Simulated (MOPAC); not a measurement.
**C3H6AlClO (SMILES C/C=[C](\Cl)[AlH][OH]): levels of theory compared**

Wanted: a comparison of 4 runs (PM3, PM6, PM6-D3H4, PM7) of C3H6AlClO. 

The results are computed with MOPAC 23.2.5.

7 further runs of the same task are left out: 1 that didn't finish, 6 set aside as unsound or not needed.

## 1. Starting point

The species is C3H6AlClO (12 atoms), meant as a singlet with charge 0. SMILES: `C/C=[C](\Cl)[AlH][OH]`. Geometry: a rough force-field guess. This is one conformer, not always the lowest.

Bond lengths: C1–C2 1.567 Å, C2–C3 1.365 Å, C3–Cl4 1.808 Å, C3–Al5 1.941 Å, Al5–O6 1.854 Å, C1–H7 1.076 Å, C1–H8 1.143 Å, C1–H9 1.122 Å, C2–H10 1.105 Å, Al5–H11 1.569 Å, O6–H12 0.986 Å. Some angles: C1–C2–C3 123.5°, C2–C3–Cl4 119.0°, C2–C3–Al5 121.4°, Cl4–C3–Al5 119.5°, C3–Al5–O6 119.9°, C1–C2–H10 116.9°, C3–C2–H10 119.6°, C2–C1–H7 108.3°, C2–C1–H8 106.8°, C2–C1–H9 106.1°.

## 2. Energy and gradient at PM3 (run 1)

Input file job.mop:

```
DISP BONDS GRADIENTS 1SCF PM3 AUX(PRECISION=6) T=10M THREADS=1
C3H6AlClO gradient

C      1.811600 +1    -1.121500 +1     0.655200 +1
C      0.494000 +1    -0.290500 +1     0.483900 +1
C      0.031800 +1     0.149300 +1    -0.722600 +1
Cl     1.019200 +1    -0.158400 +1    -2.205100 +1
Al    -1.610200 +1     1.174900 +1    -0.864200 +1
O     -2.587600 +1     1.568200 +1     0.661100 +1
H      1.724200 +1    -2.019700 +1     0.068400 +1
H      2.668800 +1    -0.463600 +1     0.281600 +1
H      1.920900 +1    -1.308200 +1     1.756400 +1
H     -0.077800 +1    -0.066600 +1     1.402000 +1
H     -2.131900 +1     1.689100 +1    -2.251300 +1
H     -3.186100 +1     0.791900 +1     0.768400 +1
```

Run with:

```console
$ mopac job.mop
```

job.out:

```text
MOPAC v23.2.5
PM3 CALCULATION RESULTS
[...]
           Empirical Formula: C3 H6 O Cl Al  =    12 atoms
      MOLECULAR POINT GROUP   :   C1
[...]
     SCF FIELD WAS ACHIEVED
[...]
                              SUM =         -3.95466 KCAL/MOL = FINAL HEAT OF FORMATION
          TOTAL ENERGY            =      -1106.77756 EV
          ELECTRONIC ENERGY       =      -3480.22292 EV
          CORE-CORE REPULSION     =       2373.44536 EV
          COSMO AREA              =        155.93 SQUARE ANGSTROMS
          COSMO VOLUME            =        151.86 CUBIC ANGSTROMS
          GRADIENT NORM           =        156.76142          =       45.25313 PER ATOM
          IONIZATION POTENTIAL    =          9.566482 EV
          HOMO LUMO ENERGIES (EV) =         -9.566 -2.192
          NO. OF FILLED LEVELS    =         17
          MOLECULAR WEIGHT        =        120.5143         POINT GROUP:  C1
[...]
 DIPOLE           X         Y         Z       TOTAL
 POINT-CHG.    -0.437    -0.727    -0.173     0.865
 HYBRID         0.284    -0.779     0.827     1.171
 SUM           -0.152    -1.505     0.654     1.648
[...]
 * JOB ENDED NORMALLY *
[...]
```

Wall time 0.04 s (1 thread of Arm Neoverse N1, shared host).

## 3. Energy and gradient at PM6 (run 2)

Input file calc.mop:

```
PM6 1SCF BONDS GRADIENTS DISP AUX(PRECISION=6) THREADS=1
C3H6AlClO, PM6

C      1.811600 1    -1.121500 1     0.655200 1
C      0.494000 1    -0.290500 1     0.483900 1
C      0.031800 1     0.149300 1    -0.722600 1
Cl     1.019200 1    -0.158400 1    -2.205100 1
Al    -1.610200 1     1.174900 1    -0.864200 1
O     -2.587600 1     1.568200 1     0.661100 1
H      1.724200 1    -2.019700 1     0.068400 1
H      2.668800 1    -0.463600 1     0.281600 1
H      1.920900 1    -1.308200 1     1.756400 1
H     -0.077800 1    -0.066600 1     1.402000 1
H     -2.131900 1     1.689100 1    -2.251300 1
H     -3.186100 1     0.791900 1     0.768400 1
```

Run with:

```console
$ mopac calc.mop
```

calc.out:

```text
MOPAC v23.2.5
PM6 CALCULATION RESULTS
[...]
           Empirical Formula: C3 H6 O Cl Al  =    12 atoms
      MOLECULAR POINT GROUP   :   C1
[...]
     SCF FIELD WAS ACHIEVED
[...]
                              SUM =        -33.52020 KCAL/MOL = FINAL HEAT OF FORMATION
          TOTAL ENERGY            =      -1045.71316 EV
          ELECTRONIC ENERGY       =      -3452.79974 EV
          CORE-CORE REPULSION     =       2407.08658 EV
          COSMO AREA              =        155.93 SQUARE ANGSTROMS
          COSMO VOLUME            =        151.86 CUBIC ANGSTROMS
          GRADIENT NORM           =        143.28479          =       41.36276 PER ATOM
          IONIZATION POTENTIAL    =          9.683115 EV
          HOMO LUMO ENERGIES (EV) =         -9.683  0.113
          NO. OF FILLED LEVELS    =         17
          MOLECULAR WEIGHT        =        120.5143         POINT GROUP:  C1
[...]
 DIPOLE           X         Y         Z       TOTAL
 POINT-CHG.    -0.877    -1.016     0.030     1.343
 HYBRID         0.367    -0.504     0.441     0.764
 SUM           -0.510    -1.520     0.471     1.671
[...]
 * JOB ENDED NORMALLY *
[...]
```

Run time: 0.04 s. Hardware: 1 thread of Arm Neoverse N1, shared host.

## 4. Energy and forces at PM6-D3H4 (run 3)

Input file input.mop:

```
PM6-D3H4 1SCF BONDS GRADIENTS DISP THREADS=1 AUX(PRECISION=6)
C3H6AlClO charge 0

C      1.811600 1    -1.121500 1     0.655200 1
C      0.494000 1    -0.290500 1     0.483900 1
C      0.031800 1     0.149300 1    -0.722600 1
Cl     1.019200 1    -0.158400 1    -2.205100 1
Al    -1.610200 1     1.174900 1    -0.864200 1
O     -2.587600 1     1.568200 1     0.661100 1
H      1.724200 1    -2.019700 1     0.068400 1
H      2.668800 1    -0.463600 1     0.281600 1
H      1.920900 1    -1.308200 1     1.756400 1
H     -0.077800 1    -0.066600 1     1.402000 1
H     -2.131900 1     1.689100 1    -2.251300 1
H     -3.186100 1     0.791900 1     0.768400 1
```

Run with:

```console
$ mopac input.mop
```

input.out:

```text
MOPAC v23.2.5
PM6-D3H4 CALCULATION RESULTS
[...]
           Empirical Formula: C3 H6 O Cl Al  =    12 atoms
      MOLECULAR POINT GROUP   :   C1
[...]
     SCF FIELD WAS ACHIEVED
[...]
                              SUM =        -30.39867 KCAL/MOL = FINAL HEAT OF FORMATION
          TOTAL ENERGY            =      -1045.71316 EV
          ELECTRONIC ENERGY       =      -3452.79974 EV
          CORE-CORE REPULSION     =       2407.08658 EV
          COSMO AREA              =        155.93 SQUARE ANGSTROMS
          COSMO VOLUME            =        151.86 CUBIC ANGSTROMS
          GRADIENT NORM           =        141.30517          =       40.79129 PER ATOM
          IONIZATION POTENTIAL    =          9.683115 EV
          HOMO LUMO ENERGIES (EV) =         -9.683  0.113
          NO. OF FILLED LEVELS    =         17
          MOLECULAR WEIGHT        =        120.5143         POINT GROUP:  C1
[...]
 DIPOLE           X         Y         Z       TOTAL
 POINT-CHG.    -0.877    -1.016     0.030     1.343
 HYBRID         0.367    -0.504     0.441     0.764
 SUM           -0.510    -1.520     0.471     1.671
[...]
 * JOB ENDED NORMALLY *
[...]
```

Run time: 0.06 s. Hardware: 1 thread of Arm Neoverse N1, shared host.

## 5. Energy and forces at PM7 (run 4)

Input file job.mop:

```
PM7 1SCF DISP GRADIENTS BONDS AUX(PRECISION=9) THREADS=1
C3H6AlClO, PM7

C 1.811600 1 -1.121500 1 0.655200 1
C 0.494000 1 -0.290500 1 0.483900 1
C 0.031800 1 0.149300 1 -0.722600 1
Cl 1.019200 1 -0.158400 1 -2.205100 1
Al -1.610200 1 1.174900 1 -0.864200 1
O -2.587600 1 1.568200 1 0.661100 1
H 1.724200 1 -2.019700 1 0.068400 1
H 2.668800 1 -0.463600 1 0.281600 1
H 1.920900 1 -1.308200 1 1.756400 1
H -0.077800 1 -0.066600 1 1.402000 1
H -2.131900 1 1.689100 1 -2.251300 1
H -3.186100 1 0.791900 1 0.768400 1
```

Run with:

```console
$ mopac job.mop
```

job.out:

```text
MOPAC v23.2.5
PM7 CALCULATION RESULTS
[...]
           Empirical Formula: C3 H6 O Cl Al  =    12 atoms
      MOLECULAR POINT GROUP   :   C1
[...]
     SCF FIELD WAS ACHIEVED
[...]
                              SUM =        -29.53311 KCAL/MOL = FINAL HEAT OF FORMATION
          TOTAL ENERGY            =      -1076.11363 EV
          ELECTRONIC ENERGY       =      -3522.38076 EV
          CORE-CORE REPULSION     =       2446.26712 EV
          COSMO AREA              =        155.93 SQUARE ANGSTROMS
          COSMO VOLUME            =        151.86 CUBIC ANGSTROMS
          GRADIENT NORM           =        273.10068          =       78.83738 PER ATOM
          IONIZATION POTENTIAL    =         10.070680 EV
          HOMO LUMO ENERGIES (EV) =        -10.071 -0.922
          NO. OF FILLED LEVELS    =         17
          MOLECULAR WEIGHT        =        120.5143         POINT GROUP:  C1
[...]
 DIPOLE           X         Y         Z       TOTAL
 POINT-CHG.    -0.480    -1.796     1.993     2.725
 HYBRID         0.397    -0.629     1.231     1.439
 SUM           -0.083    -2.426     3.224     4.035
[...]
 * JOB ENDED NORMALLY *
[...]
```

Wall time 0.06 s (1 thread of Arm Neoverse N1, shared host).

## 6. All runs side by side

| run | level | heat of formation (kcal/mol) | dipole moment (D) | HOMO energy (eV) | LUMO energy (eV) | wall time |
| --- | --- | --- | --- | --- | --- | --- |
| 1 | PM3 | -3.95 | 1.65 | -9.57 | -2.19 | 0.04 s |
| 2 | PM6 | -33.52 | 1.67 | -9.68 | 0.11 | 0.04 s |
| 3 | PM6-D3H4 | -30.40 | 1.67 | -9.68 | 0.11 | 0.06 s |
| 4 | PM7 | -29.53 | 4.04 | -10.07 | -0.92 | 0.06 s |

## 7. What came out

```
                                        quantity           value
                             run 4: total energy    -39.54645 Eh
                            run 4: dipole moment          4.04 D
                              run 4: HOMO energy       -10.07 eV
                              run 4: LUMO energy        -0.92 eV
                            run 4: HOMO–LUMO gap         9.15 eV
                        run 4: dispersion energy    -2.81 kJ/mol
run 4: heat of formation at this unrelaxed shape  -29.5 kcal/mol
                 run 4: largest force on an atom      7.880 eV/Å
```

In words: The dipole moment (its size) runs from 1.65 D (PM3) to 4.04 D (PM7). The HOMO–LUMO gap runs from 7.37 eV (PM3) to 9.80 eV (PM6). Force-field and semi-empirical energies have zeros of their own, so their totals don't compare. All runs together took 0.2 s, the longest 0.06 s.
